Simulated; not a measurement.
# Si₂H₅NF+: geometry optimisation

The runs use an electronic-structure code; RKS wB97M-V/def2-SVP.

### Step 1. Where the work starts


Atoms are counted from 1 here; the program's logs count them from 0.

Bond lengths: N1–Si2 1.680 Å, N1–H5 1.028 Å, N1–H6 1.029 Å, Si2–Si4 2.400 Å, Si2–H7 1.496 Å, F3–Si4 1.625 Å, Si4–H8 1.494 Å, Si4–H9 1.493 Å. Angles: Si2–N1–H5 124.6°, Si2–N1–H6 123.4°, H5–N1–H6 112.0°, N1–Si2–Si4 121.9°, N1–Si2–H7 110.7°, Si4–Si2–H7 127.4°, Si2–Si4–F3 100.3°, Si2–Si4–H8 106.6°, Si2–Si4–H9 106.6°, F3–Si4–H8 112.4°, F3–Si4–H9 112.8°, H8–Si4–H9 116.4°.

Coordinates:

```xyz
9
charge 1, multiplicity 1
N    -0.0110    1.8803   -0.2764
Si    0.7437    0.3937   -0.0698
F     0.3935   -2.6812   -0.5432
Si   -0.5055   -1.6225    0.2998
H    -1.0284    2.0262   -0.2581
H     0.5008    2.7570   -0.4474
H     2.2286    0.5362   -0.1770
H    -0.4650   -1.8858    1.7699
H    -1.8566   -1.4039   -0.2979
```

### Step 2. Relaxation

The input, input.yaml:

```yaml
crystal:
  periodic: [false, false, false]
  atoms:
    - { symbol: "N", position_ang: [-0.010995, 1.880269, -0.276399] }
    - { symbol: Si, position_ang: [0.743696, 0.393699, -0.069775] }
    - { symbol: F, position_ang: [0.393477, -2.68119, -0.543194] }
    - { symbol: Si, position_ang: [-0.505481, -1.6225, 0.299834] }
    - { symbol: H, position_ang: [-1.028448, 2.02618, -0.258119] }
    - { symbol: H, position_ang: [0.500781, 2.757027, -0.447395] }
    - { symbol: H, position_ang: [2.228576, 0.536218, -0.17697] }
    - { symbol: H, position_ang: [-0.465032, -1.885776, 1.769877] }
    - { symbol: H, position_ang: [-1.856573, -1.403937, -0.297859] }
total_charge: 1
basis:
  gaussian: { orbitals: def2-SVP }
hamiltonian:
  xc: { name: wB97M-V }
output:
  forces: true
relax:
  f_tol: 0.003
  max_steps: 120
```

The run is started by

```sh
$ dft run input.yaml --threads 1 --pin off --max-ram 2560MiB --backend cpu --events-out ev --progress --plain --runs-dir out
```

What time and memory should one allow on 1 thread of Arm Neoverse V1, shared host?

About 3.3 min, with a peak of 0.27 GiB.
